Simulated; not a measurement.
# CrCuTe3: from a guess to a relaxed structure

Aim: relax a trial structure of CrCuTe3 and see where it ends.

Method: DFT PBE, scalar-relativistic, plane waves, PAW.

**1. Starting point**

The structure is cubic, space group Pm-3m (No. 221). Conventional cell: a = 4.896 Å, b = 4.896 Å, c = 4.896 Å, α = 90.00°, β = 90.00°, γ = 90.00°. Around Cr (site symmetry m-3m) lie 12 Te at 3.46 Å. Cu (site symmetry m-3m) is surrounded by 6 Te at 2.45 Å. Te (site symmetry 4/mmm) is surrounded by 2 Cu at 2.45 Å and 4 Cr at 3.46 Å.

As a file:

```
CELL_PARAMETERS angstrom
4.89635 0.00000 0.00000
0.00000 4.89635 0.00000
0.00000 0.00000 4.89635
ATOMIC_POSITIONS crystal
Cr 0.50000 0.50000 0.50000
Cu 0.00000 0.00000 0.00000
Te 0.50000 0.00000 0.00000
Te 0.00000 0.50000 0.00000
Te 0.00000 0.00000 0.50000
```

A structure generator made this guess: species swapped into a database cell of Na3ClO (Pm-3m, No. 221), with Te on the Na sites, Cr on the Cl sites and Cu on the O sites. The dimensions are guesses.

**2. A first look at the guess**

Contents of input.yaml:

```yaml
crystal:
  lattice:
    - [4.89634737, 0.0, 0.0]
    - [0.0, 4.89634737, 0.0]
    - [0.0, 0.0, 4.89634737]
  atoms:
    - { symbol: Cr, position: [0.5, 0.5, 0.5], spin: 3.0 }
    - { symbol: Cu, position: [0.0, 0.0, 0.0] }
    - { symbol: Te, position: [0.5, 0.0, 0.0] }
    - { symbol: Te, position: [0.0, 0.5, 0.0] }
    - { symbol: Te, position: [0.0, 0.0, 0.5] }
basis:
  ecutwfc: 420
kpoints:
  mp_grid: { grid: [4, 4, 4] }
hamiltonian:
  xc: pbe
scf:
  occupations: { method: gaussian, width: 0.1 }
  lower_state_search: "off"
output:
  forces: true
  stress: true
  eigenvalues: true
  populations: true
magnetization:
  spin_polarized: true
```

Command:

```sh
$ dft run input.yaml --threads 1 --pin off --max-ram 2560MiB --backend cpu --events-out ev --progress --plain --runs-dir out
```

The program printed, cut to the lines that bear on the results:

```text
Warning: RAYON_NUM_THREADS=1 ignored (pool sized by the plan → 1); use --threads N
[...]
Pseudopotentials: kind: paw
Pseudopotential: Cr, paw, valence charge 14, recommended cutoff 420 eV (normal), Cr.paw
Pseudopotential: Cu, paw, valence charge 19, recommended cutoff 420 eV (normal), Cu.paw
Pseudopotential: Te, paw, valence charge 16, recommended cutoff 420 eV (normal), Te.paw
Functional definition: PBE
[...]
Crystal: 5 atoms, lattice volume = 117.386 Å³
Basis set: ecut = 420 eV, 2301 PW (Γ), exchange–correlation on 72×72×72 points (8 copies of the dense FFT grid, shifted against one another)
Bands: 51, of which v1, the nominal top of the filled ones, is band 41 counted from 1 (40 counted from 0)
Symmetry: 48 space group operations
Space group: Pm-3m (ITA 221), of the structure as read, at distance tolerance 4.9e-5 Å
Magnetic group: BNS 221.92 (UNI 1594), of the structure as read, at distance tolerance 4.9e-5 Å
k-points: 10 of 64
[...]
Starting moments: Σ|m| = 3 μB on 1 of 5 sites
[...]
SCF iter   1: F=—  HF=-30941.177617 eV  |F-HF|=—  |Δ(HF+E_count)|=         —  Δρ=8.47e-2 (↑8.47e-2 ↓7.23e-2)  dr2=3.47e1  dr2_m=1.47e-1  M=2.907 μB ∫|m|=3.107 μB  β_m=0.30  ethr=3.10e-3  ⟨swp⟩=8.1  Hψ=4169  notcnv=0  defer=2
[...]
spin=Collinear: Kerker preconditioning applied to the charge; magnetization (m = ρ↑ − ρ↓) channel mixes plain (no charge-response kernel on spin).
[...]
SCF converged after 15 iterations
Magnetization: 4.0294 μB (42.5147 up, 38.4853 down)
Absolute magnetization: 5.2973 μB (∫|ρ↑−ρ↓|, with the PAW one-centre terms)
Spin contamination: 0.6442 ħ² per cell (⟨S²⟩ above its minimum at these occupations)
Per-site moments (μB) at R_I (Å): [(4.342204816942603, 1.428174176703416), (0.034771495367393664, 1.0098716450625), (-0.09822054120580005, 1.0098716450625), (-0.09822054120579993, 1.0098716450625), (-0.09822054120580052, 1.0098716450625)]
Free energy (F): -30938.782132 eV
[...]
E sigma→0 (E₀):  -30938.773677 eV
Entropy (-TS):   -0.016909 eV (-3.382 meV/atom)
Fermi energy:    11.871933 eV
[...]
--- Forces (eV/Å), atoms counted from 1 ---
  atom   1  Cr     0.00000000     0.00000000    -0.00000000
  atom   2  Cu    -0.00000000    -0.00000000    -0.00000000
  atom   3  Te     0.00000000    -0.00000000    -0.00000000
  atom   4  Te     0.00000000     0.00000000    -0.00000000
  atom   5  Te     0.00000000     0.00000000    -0.00000000
[...]
--- Stress (GPa, compression-positive) ---
       11.554690       0.000000       0.000000
        0.000000      11.554690      -0.000000
        0.000000       0.000000      11.554690
  P = ⅓ Tr σ = 11.5547 GPa (115.547 kbar)
--- Band table (eV; the first three rows and the last of 20) ---
[...]
--- Löwdin populations: 5 sites ---
  site symbol       q [e]    m [muB]
     0     Cr     13.5101     4.6041
     1     Cu     18.3977     0.0342
     2     Te     16.2128    -0.2298
     3     Te     16.2128    -0.2298
     4     Te     16.2128    -0.2298
  spilling = 0.005602 (of n_electrons = 81.000000)
```

It took 15 s on 1 thread of Arm Neoverse V1, shared host; peak memory 0.45 GiB.

By site:

| atom | moment in the atom's sphere (μB) | Löwdin electrons |
| --- | --- | --- |
| Cr1 | 4.34 | 13.51 |
| Cu2 | 0.03 | 18.40 |
| Te3 | -0.10 | 16.21 |
| Te4 | -0.10 | 16.21 |
| Te5 | -0.10 | 16.21 |

The Löwdin counts miss 0.45 of the 81 electrons, which the atomic orbitals do not span, so they are no charges.

From the probe: pressure 11.6 GPa, largest force 0.00 eV/Å, gap on this mesh none (metal). A guess like this is first relaxed loosely on the coarse mesh.

**3. A loose first relaxation**

Changes to input.yaml since step 2:

```diff
@@ -27 +27,6 @@
   spin_polarized: true
+relax:
+  adjacent_minimum: "off"
+  f_tol: 0.04
+  max_steps: 70
+  cell: { stress_tol: 0.4 }
```

Command:

```sh
$ dft run input.yaml --threads 1 --pin off --max-ram 2560MiB --backend cpu --events-out ev --progress --plain --runs-dir out
```

The program printed:

```text
Warning: RAYON_NUM_THREADS=1 ignored (pool sized by the plan → 1); use --threads N
Engine: dft, aarch64-unknown-linux-gnu
[... 5 set-up lines as earlier in the session ...]
  parameter kappa = 0.804
  parameter beta = 0.06672455060314922
  exchange = pbe_x(kappa = kappa, mu = beta*pi^2/3)
  correlation = pbe_c(beta = beta)
Crystal: 5 atoms, lattice volume = 117.386 Å³
Basis set: ecut = 420 eV, 2301 PW (Γ), exchange–correlation on 72×72×72 points (8 copies of the dense FFT grid, shifted against one another)
Bands: 51, of which v1, the nominal top of the filled ones, is band 41 counted from 1 (40 counted from 0)
[... 2 set-up lines as earlier in the session ...]
Magnetic group: BNS 221.92 (UNI 1594), of the structure as read, at distance tolerance 4.9e-5 Å
k-points: 10 of 64
Non-local potential: Cr, projectors of the file, l = 0: 3, l = 1: 2, l = 2: 3, l = 3: 1
Non-local potential: Cu, projectors of the file, l = 0: 3, l = 1: 2, l = 2: 3, l = 3: 1
Non-local potential: Te, projectors of the file, l = 0: 2, l = 1: 2, l = 2: 2, l = 3: 2
PAW form: soft (Blöchl's): semilocal exchange-correlation on the pseudo side does not see the compensation charge
PAW one-centre angular grid: Cr, 590 points (default); XC on 64 Gauss nodes
PAW one-centre angular grid: Cu, 590 points (default); XC on 64 Gauss nodes
PAW one-centre angular grid: Te, 590 points (default); XC on 64 Gauss nodes
Initial density: superposition of atomic densities (chi_scale 0.1, normalization cell)
Starting moments: Σ|m| = 3 μB on 1 of 5 sites
Initial wavefunctions: pseudopotential atomic-orbital guess
Functional: x = pbe(κ = 0.804, μ = 0.2195149727645171), c = pbe(β = 0.06672455060314922)
SCF iter   1: F=—  HF=-30941.177617 eV  |F-HF|=—  |Δ(HF+E_count)|=         —  Δρ=8.47e-2 (↑8.47e-2 ↓7.23e-2)  dr2=3.47e1  dr2_m=1.47e-1  M=2.907 μB ∫|m|=3.107 μB  β_m=0.30  ethr=3.10e-3  ⟨swp⟩=8.1  Hψ=4169  notcnv=0  defer=2
preconditioner: auto → Kerker (q_TF=auto, 2.565 Å⁻¹)  [metal: Δε(μ)=0.013 eV  Ē_g=7.858 eV  σ=0.100 eV  W_gap=0.07  n_scr=26 (ndim 8)  ℏωp=20.3 eV  f_vac=0.000  D(μ)=10.86/eV (n_scr^D=146)]
spin=Collinear: Kerker preconditioning applied to the charge; magnetization (m = ρ↑ − ρ↓) channel mixes plain (no charge-response kernel on spin).
SCF iter   2: F=—  HF=-30939.407995 eV  |F-HF|=—  |Δ(HF+E_count)|=    1.77e0  Δρ=9.09e-2 (↑9.09e-2 ↓1.74e-2)  dr2=7.68e0  dr2_m=2.89e0  M=4.350 μB ∫|m|=4.622 μB  β_m=0.30  ethr=3.10e-3  ⟨swp⟩=3.2  Hψ=2348  notcnv=0  defer=66
SCF iter   3: F=—  HF=-30938.633927 eV  |F-HF|=—  |Δ(HF+E_count)|=   7.74e-1  Δρ=3.20e-2 (↑3.20e-2 ↓2.58e-2)  dr2=2.71e-1  dr2_m=8.36e-1  M=4.124 μB ∫|m|=4.722 μB  β_m=0.30  ethr=3.10e-3  ⟨swp⟩=2.6  Hψ=2085  notcnv=0  defer=68
SCF iter   4: F=—  HF=-30938.635202 eV  |F-HF|=—  |Δ(HF+E_count)|=   1.27e-3  Δρ=2.09e-2 (↑1.48e-2 ↓2.09e-2)  dr2=2.53e-1  dr2_m=3.16e-1  M=4.052 μB ∫|m|=4.761 μB  β_m=0.30  ethr=3.35e-4  ⟨swp⟩=2.1  Hψ=1906  notcnv=0  defer=66
SCF iter   5: F=—  HF=-30938.672093 eV  |F-HF|=—  |Δ(HF+E_count)|=   3.69e-2  Δρ=1.74e-2 (↑1.74e-2 ↓1.66e-2)  dr2=8.07e-2  dr2_m=2.84e-1  M=4.145 μB ∫|m|=4.939 μB  β_m=0.30  ethr=3.13e-4  ⟨swp⟩=2.0  Hψ=1380  notcnv=0  defer=66
Mixer restart at iter 5: flushing history
spin-set hold released at iteration 5 (the charge has settled, or the pull on large starting moments outlasts its swing): the magnetisation degrees of freedom join the quasi-Newton model from the next iteration; the mixer history was flushed
SCF iter   6: F=—  HF=-30938.722115 eV  |F-HF|=—  |Δ(HF+E_count)|=   5.00e-2  Δρ=1.50e-2 (↑1.50e-2 ↓1.18e-2)  dr2=4.31e-2  dr2_m=1.86e-1  M=4.150 μB ∫|m|=5.028 μB  β_m=0.65  ethr=9.97e-5  ⟨swp⟩=1.8  Hψ=1233  notcnv=0  defer=65
SCF iter   7: F=—  HF=-30938.879784 eV  |F-HF|=—  |Δ(HF+E_count)|=   1.58e-1  Δρ=2.27e-2 (↑2.27e-2 ↓8.24e-3)  dr2=1.02e0  dr2_m=1.07e-1  M=3.920 μB ∫|m|=5.021 μB  β_m=0.43  ethr=5.32e-5  ⟨swp⟩=2.6  Hψ=1971  notcnv=0  defer=65  recentre
SCF iter   8: F=—  HF=-30938.779444 eV  |F-HF|=—  |Δ(HF+E_count)|=   1.00e-1  Δρ=8.32e-4 (↑7.02e-4 ↓8.32e-4)  dr2=6.51e-4  dr2_m=4.79e-4  M=4.072 μB ∫|m|=5.218 μB  β_m=0.57  ethr=5.32e-5  ⟨swp⟩=2.2  Hψ=2099  notcnv=0  defer=68
SCF iter   9: F=—  HF=-30938.781221 eV  |F-HF|=—  |Δ(HF+E_count)|=   1.78e-3  Δρ=9.23e-4 (↑9.23e-4 ↓8.08e-4)  dr2=1.43e-3  dr2_m=2.86e-4  M=4.048 μB ∫|m|=5.238 μB  β_m=0.57  ethr=8.03e-7  ⟨swp⟩=2.1  Hψ=1768  notcnv=0  defer=70
SCF iter  10: F=—  HF=-30938.781713 eV  |F-HF|=—  |Δ(HF+E_count)|=   4.92e-4  Δρ=5.62e-4 (↑5.62e-4 ↓3.92e-4)  dr2=1.89e-4  dr2_m=2.15e-4  M=4.049 μB ∫|m|=5.254 μB  β_m=0.69  ethr=8.03e-7  ⟨swp⟩=2.0  Hψ=1761  notcnv=0  defer=70
SCF iter  11: F=—  HF=-30938.782123 eV  |F-HF|=—  |Δ(HF+E_count)|=   4.10e-4  Δρ=3.91e-4 (↑3.91e-4 ↓3.06e-4)  dr2=2.84e-4  dr2_m=4.74e-5  M=4.037 μB ∫|m|=5.272 μB  β_m=0.69  ethr=2.33e-7  ⟨swp⟩=2.0  Hψ=1766  notcnv=0  defer=70
SCF iter  12: F=—  HF=-30938.782135 eV  |F-HF|=—  |Δ(HF+E_count)|=   1.20e-5  Δρ=6.81e-5 (↑6.81e-5 ↓6.46e-5)  dr2=4.56e-6  dr2_m=3.80e-6  M=4.032 μB ∫|m|=5.279 μB  β_m=0.84  ethr=2.33e-7  ⟨swp⟩=2.0  Hψ=1232  notcnv=0  defer=70
SCF iter  13: F=—  HF=-30938.782132 eV  |F-HF|=—  |Δ(HF+E_count)|=   3.33e-6  Δρ=1.10e-5 (↑1.10e-5 ↓1.01e-5)  dr2=7.03e-7  dr2_m=6.49e-8  M=4.030 μB ∫|m|=5.283 μB  β_m=0.79  ethr=5.62e-9  ⟨swp⟩=3.0  Hψ=1821  notcnv=0  defer=70
SCF iter  14: F=—  HF=-30938.782132 eV  |F-HF|=—  |Δ(HF+E_count)|=   1.98e-7  Δρ=1.62e-5 (↑1.62e-5 ↓2.76e-6)  dr2=7.66e-7  dr2_m=6.20e-8  M=4.029 μB ∫|m|=5.284 μB  β_m=0.73  ethr=8.68e-10  ⟨swp⟩=2.3  Hψ=1442  notcnv=0  defer=70
SCF iter  15: F=-30938.782132 eV  HF=-30938.782132 eV  |F-HF|=2.64e-8  |Δ(HF+E_count)|=   6.83e-8  Δρ=1.83e-6 (↑1.83e-6 ↓1.27e-6)  dr2=2.86e-8  dr2_m=8.15e-10  M=4.029 μB ∫|m|=5.284 μB  ethr=1.23e-10  ⟨swp⟩=10.4  Hψ=4385  notcnv=0
SCF 1 converged in 15 iterations: F = -30938.782132 eV  dr2 = 2.86e-8
relax step   1: F+E_penalty+E_count = -30938.78213202 eV  Δ(F+E_penalty+E_count) = +0.000e0 eV  max|allowed force component| = 8.091e-29 eV/Å  Δτ_max = 0.0000 Å  P = +11.555 GPa  Ω = 117.386 Å³  (15 SCF iters, dr2 threshold 1.00e-7 eV, accepted)
[... 23 lines left out ...]
relax step   2: F+E_penalty+E_count = -30939.42001912 eV  Δ(F+E_penalty+E_count) = -6.379e-1 eV  max|allowed force component| = 6.095e-29 eV/Å  Δτ_max = 0.0000 Å  P = +1.154 GPa  Ω = 135.404 Å³  energy of the carried Pulay correction = -4.661e-3 eV  (12 SCF iters, dr2 threshold 5.00e-7 eV, accepted)
[... 14 lines left out ...]
relax step   3: F+E_penalty+E_count = -30939.42984395 eV  Δ(F+E_penalty+E_count) = -9.825e-3 eV  max|allowed force component| = 1.588e-29 eV/Å  Δτ_max = 0.0000 Å  P = +0.278 GPa  Ω = 137.748 Å³  energy of the carried Pulay correction = -5.219e-3 eV  (8 SCF iters, dr2 threshold 5.00e-7 eV, accepted)
[... 13 lines left out ...]
relax step   4: F+E_penalty+E_count = -30939.43807882 eV  Δ(F+E_penalty+E_count) = -8.235e-3 eV  max|allowed force component| = 1.131e-29 eV/Å  Δτ_max = 0.0000 Å  P = +0.370 GPa  Ω = 137.748 Å³  stress off target by 3.70e-1 GPa  SCF on the basis re-selected at this cell (its energy is not comparable with the rows above)  (8 SCF iters)
basis re-selected at this cell: Δ(F+E_penalty+E_count) = -8.235e-3 eV, ΔP = +0.092 GPa vs the last step (what re-selecting the basis moved, of the pressure what is left beyond the Pulay correction that the steps carried, after the strain that the cell walked since its last selection, with what the two solves' SCF thresholds leave and, on support functions, any second-order correction that the steps lacked; it is no measure of the basis error at this ecutwfc). This SCF's stress stands 3.70e-1 GPa from its target on what of the cell is left free (relax.cell.stress_tol is 4.00e-1 GPa) and its largest allowed force component is 1.13e-29 eV/Å (relax.f_tol is 4.00e-2 eV/Å): within both
SCF converged after 8 iterations
Magnetization: 3.9885 μB (42.4942 up, 38.5058 down)
Absolute magnetization: 5.5278 μB (∫|ρ↑−ρ↓|, with the PAW one-centre terms)
Spin contamination: 0.7407 ħ² per cell (⟨S²⟩ above its minimum at these occupations)
Per-site moments (μB) at R_I (Å): [(4.498986933729394, 1.506390598060001), (0.031443271332493056, 1.0651790070038856), (-0.12934754253973763, 1.0651790070038856), (-0.12934754253973813, 1.0651790070038856), (-0.12934754253973726, 1.0651790070038856)]
Free energy (F): -30939.438079 eV
Harris-Foulkes:  -30939.438079 eV  (|F-HF|=6.48e-10)
Internal energy: -30939.418183 eV  (E = F + TS)
E sigma→0 (E₀):  -30939.428131 eV
Entropy (-TS):   -0.019896 eV (-3.979 meV/atom)
Fermi energy:    9.305920 eV
--- Per-component energies (eV) ---
  E_band       = -1543.296436
  E_kinetic    = 1181.794414
  E_local      = -11772.578368  (includes V_loc(G=0)·N_el)
  E_nonlocal   = -450.111135
  E_hartree    = 5970.908375
  E_xc         = -596.795208
  E_vxc        = -598.865281  (∫ρ·V_xc dr)
  E_paw        = -16854.111128  (= ΣΔE_a)
  E_vpaw       = -1845.354803  (= ΣTr[D̂ρ^β])
  E_aug_tail   = 0.000052  (compensation charges beyond the density's cutoff)
  E_ewald      = -8418.525186
  E_smearing   = -0.019896  (= −TS)
  E_closure    = -0.000000  (closes the sum)
  Σ components = -30939.438079   (vs F -30939.438079, Δ=0.00e0)
--- Forces (eV/Å), atoms counted from 1 ---
  atom   1  Cr    -0.00000000    -0.00000000    -0.00000000
  atom   2  Cu     0.00000000     0.00000000     0.00000000
  atom   3  Te    -0.00000000     0.00000000     0.00000000
  atom   4  Te     0.00000000    -0.00000000     0.00000000
  atom   5  Te    -0.00000000     0.00000000    -0.00000000
  max |Σ_I F_I| component: 1.71e-29 eV/Å
--- Stress (GPa, compression-positive) ---
        0.370377       0.000000       0.000000
        0.000000       0.370377      -0.000000
        0.000000      -0.000000       0.370377
  P = ⅓ Tr σ = 0.3704 GPa (3.704 kbar)
--- Band table (eV; the first three rows and the last of 20) ---
  k-point 0 ↑: bands = ["-104.1061", "-63.0295", "-61.4874", "-61.4874", "-61.4874", "-34.4403", "-34.4403", "-34.4403", "-27.6844", "-27.6733", "-27.6733", "-27.6425", "-27.6425", "-27.6425", "-27.6228", "-27.6228", "-27.6228", "-27.5528", "-27.5528", "-27.5506", "-27.5506", "-27.5506", "-27.5434", "-3.4160", "-0.9290", "-0.9290", "4.6708", "4.6708", "4.6708", "5.6499", "5.6499", "5.6499", "6.0270", "6.0270", "8.0094", "8.3068", "8.3068", "8.3496", "8.3496", "8.3496", "8.6155", "8.6155", "8.6155", "9.2410", "9.2410", "9.2410", "11.3991", "14.4339", "14.4339", "14.8368", "14.8368"]
[... 3 lines left out ...]
--- Relaxed structure (3 steps of the walk, 3 accepted, 1 SCFs on fresh bases) ---
  F+E_penalty+E_count = -30939.43807882 eV   max|allowed force component| = 1.131e-29 eV/Å   (the final SCF, on the basis selected at the relaxed cell)
  cell:  # Å, volume = 137.7482 Å³
    - [5.164504276382476, -2.3191406413662964e-33, -2.5679065925163142e-33]
    - [-2.062349982114665e-33, 5.164504276382476, 6.419766481290786e-35]
    - [-2.311115933264683e-33, 0.0, 5.164504276382476]
  atoms:
    - { symbol: Cr, position: [0.5, 0.5, 0.5] }
    - { symbol: Cu, position: [4.1300714364646e-35, -1.6389172365828686e-36, -1.2291879275385858e-36] }
    - { symbol: Te, position: [0.5, -4.097293091590679e-37, -8.194586183700089e-37] }
    - { symbol: Te, position: [3.605617920610318e-36, 0.5, -4.097293091805222e-37] }
    - { symbol: Te, position: [3.6056179206192555e-36, -6.145939638029804e-37, 0.5] }
--- Löwdin populations: 5 sites ---
  site symbol       q [e]    m [muB]
     0     Cr     13.4307     4.7211
     1     Cu     18.4149     0.0303
     2     Te     16.2597    -0.2747
     3     Te     16.2597    -0.2747
     4     Te     16.2597    -0.2747
  spilling = 0.004632 (of n_electrons = 81.000000)
```

Run time: 46 s. Hardware: 1 thread of Arm Neoverse V1, shared host; peak memory 0.49 GiB.

Step by step:

| step | E - E(step 1) (eV/cell) | largest force component (eV/Å) | pressure (GPa) | volume (Å³) |
| --- | --- | --- | --- | --- |
| 1 | 0.0000 | 0.0000 | 11.55 | 117.39 |
| 2 | -0.6379 | 0.0000 | 1.15 | 135.40 |
| 3 | -0.6477 | 0.0000 | 0.28 | 137.75 |
| 4 | -0.6559 | 0.0000 | 0.37 | 137.75 |

Step 1 is the start. Step 4 repeats the geometry before it on a plane-wave basis chosen anew for that cell, so its energy need not be comparable with the rows above.

|  | before | after | change |
| --- | --- | --- | --- |
| a (Å) | 4.896 | 5.165 | +5.5 % |
| b (Å) | 4.896 | 5.165 | +5.5 % |
| c (Å) | 4.896 | 5.165 | +5.5 % |
| volume (Å³/atom) | 23.48 | 27.55 | +17.3 % |
| shortest distance (Å) | 2.448 | 2.582 | +5.5 % |
| space group (0.01 Å) | Pm-3m | Pm-3m | same |

Forces and stress were held to the start's 48 operations: a distortion of lower symmetry was not tested.

Per atom:

| atom | moment in the atom's sphere (μB) | Löwdin electrons |
| --- | --- | --- |
| Cr1 | 4.50 | 13.43 |
| Cu2 | 0.03 | 18.41 |
| Te3 | -0.13 | 16.26 |
| Te4 | -0.13 | 16.26 |
| Te5 | -0.13 | 16.26 |

The Löwdin counts miss 0.38 of the 81 electrons, which the atomic orbitals do not span, so they are no charges.

**4. Full relaxation**

The end of the coarse run is made exact in the group found at a tolerance of 0.06 Å and reduced to its primitive cell.

Contents of input.yaml:

```yaml
crystal:
  lattice:
    - [5.1645042764, 0.0, 0.0]
    - [0.0, 5.1645042764, 0.0]
    - [0.0, 0.0, 5.1645042764]
  atoms:
    - { symbol: Cr, position: [0.5, 0.5, 0.5], spin: 4.95 }
    - { symbol: Cu, position: [0.0, 0.0, 0.0] }
    - { symbol: Te, position: [0.5, 0.0, 0.0] }
    - { symbol: Te, position: [0.0, 0.5, 0.0] }
    - { symbol: Te, position: [0.0, 0.0, 0.5] }
basis:
  ecutwfc: 420
kpoints:
  mp_grid: { grid: [8, 8, 8] }
hamiltonian:
  xc: pbe
scf:
  occupations: { method: gaussian, width: 0.1 }
output:
  forces: true
  stress: true
  eigenvalues: true
  populations: true
magnetization:
  spin_polarized: true
relax:
  adjacent_minimum: "off"
  f_tol: 0.01
  max_steps: 80
  cell: { stress_tol: 0.05 }
```

Command:

```sh
$ dft run input.yaml --threads 1 --pin off --max-ram 2560MiB --backend cpu --events-out ev --progress --plain --runs-dir out
```

The program printed, cut to the lines that bear on the results:

```text
Warning: RAYON_NUM_THREADS=1 ignored (pool sized by the plan → 1); use --threads N
[...]
[... 5 set-up lines as earlier in the session ...]
[...]
Crystal: 5 atoms, lattice volume = 137.748 Å³
Basis set: ecut = 420 eV, 2721 PW (Γ), exchange–correlation on 72×72×72 points (8 copies of the dense FFT grid, shifted against one another)
Bands: 52, of which v1, the nominal top of the filled ones, is band 41 counted from 1 (40 counted from 0)
[... 1 set-up line as earlier in the session ...]
Space group: Pm-3m (ITA 221), of the structure as read, at distance tolerance 5.2e-5 Å
[...]
  cell:  # Å, volume = 138.2899 Å³
    - [5.171265256934964, 0.0, -3.209883240645393e-35]
    - [-1.6049416203226965e-35, 5.171265256934964, 1.6049416203226965e-35]
    - [3.209883240645393e-35, 1.6049416203226965e-35, 5.171265256934964]
  atoms:
    - { symbol: Cr, position: [0.49999999999999994, 0.49999999999999994, 0.49999999999999994] }
    - { symbol: Cu, position: [-3.981662790822305e-37, 2.9134117981626614e-38, -1.699490215594886e-38] }
    - { symbol: Te, position: [0.49999999999999994, -3.1076392513735055e-37, -4.855686330270531e-39] }
    - { symbol: Te, position: [8.740235394488024e-38, 0.49999999999999994, -5.341254963298235e-38] }
    - { symbol: Te, position: [5.7297098697198944e-37, -1.6509333522921792e-37, 0.49999999999999994] }
--- Löwdin populations: 5 sites ---
  site symbol       q [e]    m [muB]
     0     Cr     13.4134     4.6903
     1     Cu     18.4224     0.0067
     2     Te     16.2600    -0.2792
     3     Te     16.2600    -0.2792
     4     Te     16.2600    -0.2792
  spilling = 0.004742 (of n_electrons = 81.000000)
```

Run time: 2.1 min. Hardware: 1 thread of Arm Neoverse V1, shared host; peak memory 0.68 GiB.

Relaxation path:

```
step  energy from step 1 (eV/cell)  largest force component (eV/Å)  pressure (GPa)  volume (Å³)
   1                        0.0000                          0.0000            0.18       137.75
   2                       -0.0002                          0.0000           -0.01       138.29
   3                       -0.0003                          0.0000           -0.01       138.29
```

Step 1 is the start. Step 3 repeats the geometry before it on a plane-wave basis chosen anew for that cell, so its energy need not be comparable with the rows above.

|  | before | after | change |
| --- | --- | --- | --- |
| a (Å) | 5.165 | 5.171 | +0.1 % |
| b (Å) | 5.165 | 5.171 | +0.1 % |
| c (Å) | 5.165 | 5.171 | +0.1 % |
| volume (Å³/atom) | 27.55 | 27.66 | +0.4 % |
| shortest distance (Å) | 2.582 | 2.586 | +0.1 % |
| space group (0.01 Å) | Pm-3m | Pm-3m | same |

The run keeps the 48 symmetry operations of the start, so it could not have lowered the symmetry.

By site:

| atom | moment in the atom's sphere (μB) | Löwdin electrons |
| --- | --- | --- |
| Cr1 | 4.48 | 13.41 |
| Cu2 | -0.01 | 18.42 |
| Te3 | -0.13 | 16.26 |
| Te4 | -0.13 | 16.26 |
| Te5 | -0.13 | 16.26 |

The Löwdin counts miss 0.38 of the 81 electrons, which the atomic orbitals do not span, so they are no charges.

(Continued in part 2 of 2.)
